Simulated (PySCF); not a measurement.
# C₂H₁₁BNP: runs on many settings, part 2 of 2

PySCF 2.14.0. Atoms count from 0. Earlier steps stand in the parts before.

## (6) J couplings: HCTH407/cc-pVDZ

The job: settings as JSON, then the geometry in Å.

```
{"job": {"kind": "j", "xc": "HCTH407", "basis": "cc-pVDZ", "scf": {"aux": "def2-universal-jkfit"}}, "charge": 0, "multiplicity": 1}
C     -0.608595     1.321533    -0.728167
N     -0.318378     0.073017    -0.063069
C     -1.464370    -0.457955     0.637086
B      0.586579    -0.923443    -0.795003
P      1.748638    -0.365877     0.671909
H     -1.305359     1.190227    -1.565090
H      0.318864     1.740365    -1.120136
H     -1.044516     2.037358    -0.024213
H     -1.884269     0.296537     1.309597
H     -1.153002    -1.318150     1.230425
H     -2.252152    -0.784718    -0.052238
H      0.295053    -2.063006    -0.700127
H      1.018632    -0.569706    -1.834623
H      1.115555    -0.557178     1.877812
H      1.871328     1.003743     0.679685
H      3.068395    -0.613802     1.182836
```

Level: HCTH407/cc-pVDZ indirect spin-spin coupling, non-relativistic, gas phase.

What it wrote:

```text
final grid: 115640 points
cycle   1  E = -503.7312560332  dE =  2.784e-01  |g| = 4.991e-01  |ddm| = 7.370e+00
cycle   2  E = -503.5127723677  dE =  2.185e-01  |g| = 1.008e+00  |ddm| = 3.352e+00
cycle   3  E = -503.8075777632  dE = -2.948e-01  |g| = 1.974e-01  |ddm| = 2.125e+00
cycle   4  E = -503.8170584250  dE = -9.481e-03  |g| = 3.860e-02  |ddm| = 3.598e-01
cycle   5  E = -503.8173725052  dE = -3.141e-04  |g| = 1.106e-02  |ddm| = 8.264e-02
cycle   6  E = -503.8174138132  dE = -4.131e-05  |g| = 2.815e-03  |ddm| = 2.850e-02
cycle   7  E = -503.8174161703  dE = -2.357e-06  |g| = 6.038e-04  |ddm| = 6.792e-03
cycle   8  E = -503.8174162695  dE = -9.913e-08  |g| = 1.555e-04  |ddm| = 1.478e-03
cycle   9  E = -503.8174162787  dE = -9.197e-09  |g| = 4.439e-05  |ddm| = 4.757e-04
cycle  10  E = -503.8174162793  dE = -6.446e-10  |g| = 9.294e-06  |ddm| = 1.297e-04
converged SCF energy = -503.8174162793

Indirect spin-spin couplings (Hz)
  i      j    bonds     total        FC       PSO       DSO        SD
  0 C    1 N    1    -12.246   -12.023     0.308    -0.105    -0.426
  0 C    2 C    2     -0.718    -0.489    -0.212    -0.016         -
  0 C    3 B    2     -0.064     0.042    -0.079    -0.017    -0.010
  0 C    4 P    3     -0.043    -0.005     0.005    -0.042    -0.001
  0 C    5 H    1    130.538   129.409     0.331     0.798         -
  0 C    6 H    1    124.836   123.631     0.380     0.824         -
  0 C    7 H    1    124.556   123.331     0.420     0.805         -
  0 C    8 H    3      2.344     2.330    -0.018     0.032         -
  0 C    9 H    3      8.049     8.243     0.339    -0.532         -
  0 C   10 H    3      1.038     1.077     0.031    -0.071         -
  0 C   11 H    3      1.984     2.113     0.217    -0.345         -
  0 C   12 H    3      6.174     6.092    -0.026     0.108         -
  0 C   13 H    4     -0.316    -0.225     0.137    -0.228         -
  0 C   15 H    4     -0.536    -0.293     0.146    -0.390         -
  1 N    2 C    1    -12.265   -12.042     0.308    -0.105    -0.427
  1 N    3 B    1    -19.210   -19.452     0.468    -0.135    -0.092
  1 N    4 P    2     -9.137    -9.234    -0.366    -0.066     0.529
  1 N    5 H    2      1.079     1.224    -0.187     0.042    -0.001
  1 N    6 H    2     -0.507    -0.301    -0.188     0.003    -0.022
  1 N    7 H    2      0.010     0.161    -0.170     0.026    -0.007
  1 N    8 H    2      0.026     0.177    -0.170     0.026    -0.007
  1 N    9 H    2     -0.520    -0.313    -0.189     0.004    -0.022
  1 N   10 H    2      1.077     1.221    -0.186     0.042    -0.001
  1 N   11 H    2      1.637     1.766    -0.078    -0.026    -0.025
  1 N   12 H    2      1.645     1.773    -0.078    -0.026    -0.024
  1 N   13 H    3     -2.687    -2.695     0.102    -0.124     0.030
  1 N   14 H    3     -2.691    -2.700     0.103    -0.124     0.030
  1 N   15 H    3    -22.410   -22.702     0.049     0.234     0.009
  2 C    3 B    2     -0.064     0.041    -0.078    -0.017    -0.010
  2 C    4 P    3     -0.222    -0.181     0.002    -0.041    -0.002
  2 C    5 H    3      1.058     1.097     0.031    -0.070         -
  2 C    6 H    3      8.059     8.252     0.339    -0.532         -
  2 C    7 H    3      2.324     2.310    -0.017     0.031         -
  2 C    8 H    1    124.511   123.285     0.421     0.806         -
  2 C    9 H    1    124.948   123.742     0.380     0.825         -
  2 C   10 H    1    130.434   129.306     0.330     0.799         -
  2 C   11 H    3      6.139     6.057    -0.025     0.107         -
  2 C   12 H    3      2.030     2.159     0.218    -0.347         -
  2 C   14 H    4     -0.309    -0.218     0.137    -0.227         -
  2 C   15 H    4     -0.575    -0.331     0.146    -0.390         -
  3 B    4 P    1     70.787    72.121    -1.962     0.228     0.400
  3 B    5 H    3      0.796     0.798     0.082    -0.080    -0.004
  3 B    6 H    3      2.052     2.029    -0.087     0.124    -0.014
  3 B    7 H    3      6.652     6.805     0.427    -0.608     0.028
  3 B    8 H    3      6.642     6.794     0.428    -0.609     0.028
  3 B    9 H    3      2.021     1.999    -0.086     0.122    -0.014
  3 B   10 H    3      0.812     0.813     0.081    -0.078    -0.004
  3 B   11 H    1    123.704   123.130    -0.989     1.088     0.474
  3 B   12 H    1    123.498   122.922    -0.987     1.089     0.474
  3 B   13 H    2      0.122     0.412     0.105    -0.373    -0.022
  3 B   14 H    2      0.131     0.418     0.103    -0.369    -0.022
  3 B   15 H    2      2.093     2.710     0.086    -0.729     0.026
  4 P    5 H    4     -3.564    -3.376     0.459    -0.526    -0.121
  4 P    7 H    4     -1.903    -1.924     0.319    -0.280    -0.019
  4 P    8 H    4     -1.886    -1.906     0.320    -0.280    -0.020
  4 P   10 H    4     -3.543    -3.356     0.459    -0.525    -0.120
  4 P   11 H    2     -9.185    -9.882     0.407    -0.089     0.379
  4 P   12 H    2     -9.419   -10.107     0.404    -0.086     0.369
  4 P   13 H    1    352.731   350.212     1.498     0.559     0.463
  4 P   14 H    1    353.112   350.585     1.496     0.559     0.471
  4 P   15 H    1    125.359   122.913     1.980     0.402     0.064
  5 H    6 H    2     -9.063    -8.651     1.842    -2.253         -
  5 H    7 H    2     -6.261    -5.823     1.882    -2.321         -
  5 H    8 H    4      0.368     0.518     0.547    -0.697         -
  5 H    9 H    4     -0.882    -0.363     1.277    -1.797         -
  5 H   10 H    4      0.752     0.453    -0.612     0.911         -
  5 H   12 H    4      0.523     0.331    -0.140     0.332         -
  5 H   13 H    5      0.248     0.748     0.971    -1.471         -
  5 H   15 H    5      1.615     2.398     0.758    -1.540         -
  6 H    7 H    2     -9.360    -8.944     1.864    -2.280         -
  6 H    8 H    4     -0.237     0.219     1.146    -1.603         -
  6 H    9 H    4      1.107     1.668     1.423    -1.983         -
  6 H   10 H    4     -0.882    -0.363     1.277    -1.796         -
  6 H   11 H    4     -0.509    -0.062     0.872    -1.319         -
  6 H   12 H    4      0.319    -0.239    -0.832     1.389         -
  6 H   13 H    5     -0.589     0.009     0.490    -1.089         -
  6 H   14 H    5      0.905    -0.206    -1.188     2.299         -
  7 H    8 H    4      0.361    -0.205    -1.175     1.741         -
  7 H    9 H    4     -0.238     0.217     1.145    -1.600         -
  7 H   10 H    4      0.365     0.518     0.555    -0.707         -
  7 H   11 H    4      0.812     1.320     1.181    -1.688         -
  7 H   12 H    4      0.172     0.590     1.108    -1.526         -
  7 H   14 H    5      0.663     0.221    -0.169     0.612         -
  7 H   15 H    5     -1.007    -0.266     0.553    -1.294         -
  8 H    9 H    2     -9.388    -8.972     1.865    -2.281         -
  8 H   10 H    2     -6.326    -5.887     1.882    -2.321         -
  8 H   11 H    4      0.164     0.583     1.110    -1.529         -
  8 H   12 H    4      0.826     1.333     1.181    -1.688         -
  8 H   13 H    5      0.656     0.214    -0.167     0.610         -
  8 H   15 H    5     -1.001    -0.259     0.554    -1.296         -
  9 H   10 H    2     -9.082    -8.670     1.843    -2.254         -
  9 H   11 H    4      0.341    -0.210    -0.816     1.367         -
  9 H   12 H    4     -0.512    -0.062     0.875    -1.325         -
  9 H   13 H    5      0.891    -0.229    -1.201     2.321         -
  9 H   14 H    5     -0.584     0.016     0.488    -1.088         -
 10 H   11 H    4      0.529     0.332    -0.150     0.347         -
 10 H   14 H    5      0.243     0.745     0.973    -1.475         -
 10 H   15 H    5      1.581     2.364     0.758    -1.541         -
 11 H   12 H    2     -7.948    -7.617     0.867    -1.198         -
 11 H   13 H    3      3.231     3.459     0.202    -0.430         -
 11 H   14 H    3      5.249     6.673     0.902    -2.326         -
 11 H   15 H    3     -1.598    -0.654     0.424    -1.368         -
 12 H   13 H    3      5.325     6.755     0.902    -2.331         -
 12 H   14 H    3      3.299     3.515     0.194    -0.410         -
 12 H   15 H    3     -1.612    -0.668     0.423    -1.367         -
 13 H   14 H    2    -12.817   -11.807     0.610    -1.620         -
 13 H   15 H    2     -1.070    -0.491     0.554    -1.133         -
 14 H   15 H    2     -1.052    -0.468     0.555    -1.139         -
```

Run time: 13 s. Hardware: 1 thread of Intel Xeon 6975P-C, shared host; peak memory 0.5 GiB.

This basis has no tight s functions, so the Fermi-contact terms are rough.

In short: J(P4,H13) 277.1 Hz, J(C0,H5) 126.6 Hz, J(B3,H11) 123.6 Hz (means over like pairs).

## (7) Comparing the runs: NMR shifts

Shifts (ppm), means over like atoms, with basis size and wall time:

```tsv
run	C0	H13	H11	H5	N1	P4	functions	time
B97-D/def2-TZVP	44.3	4.54	2.81	2.36	45.9	87.1	227	27 s
PW91/6-311+G(2d,p)	44.0	4.65	2.87	2.38	44.3	89.0	209	21 s
```

## (8) Side by side: spin-spin couplings

Couplings (Hz), each a mean over the pairs like the one named, with basis size and wall time:

```tsv
run	P4–H13	C0–H5	B3–H11	B3–P4	N1–B3	C0–N1	N1–H13	functions	time
PBE0/def2-SVPD	256.4	167.3	162.9	60.4	-30.5	-21.1	-14.2	192	25 s
HCTH407/cc-pVDZ	277.1	126.6	123.6	70.8	-19.2	-12.3	-9.3	129	13 s
```

## (9) Outcome

The summary covers parts 1 to 2.

| quantity | value |
| --- | --- |
| 13C shifts against TMS (B97-D/def2-TZVP, means over atoms taken as alike) | 44.3 ppm |
| 1H shifts against TMS (B97-D/def2-TZVP, means over atoms taken as alike) | 4.54, 2.81, 2.36 ppm |
| 15N shifts against NH3 (B97-D/def2-TZVP) | 45.9 ppm |
| 31P shifts against PH3 (B97-D/def2-TZVP) | 87.1 ppm |
| shieldings of B (B97-D/def2-TZVP) | B3 118.9 ppm |
| largest coupling of the table (PBE0/def2-SVPD) | 1J(P,H) P4–H13, 256.4 Hz (mean over like pairs) |
| range of the shift of P4 | 87.1 to 89.0 ppm |
| range of J(P4,H13), mean over like pairs | 256.4 to 277.1 Hz |
| property runs in this session | 5, of which 1 failed and 0 gave unsound results |

**Reading.** Single values in the summary come from the first sound run of each kind (B97-D/def2-TZVP; PBE0/def2-SVPD), which need not be the best level. In the run at PBE0/def2-SVPD, the largest coupling of the table is P4–H13 (mean over like pairs), 256.4 Hz, of which the Fermi-contact term gives 255.0 Hz. Couplings across rotatable bonds belong to this one conformer; where others are populated, the observed values are averages. Among the atoms with a shift in every run: Across the 2 runs the shift of P4 moves most, between 87.1 (B97-D/def2-TZVP) and 89.0 ppm (PW91/6-311+G(2d,p)). The coupling P4–H13, as a mean over pairs of its kind, runs from 256.4 Hz (PBE0/def2-SVPD) to 277.1 Hz (HCTH407/cc-pVDZ). Couplings from bases without tight functions are rough.
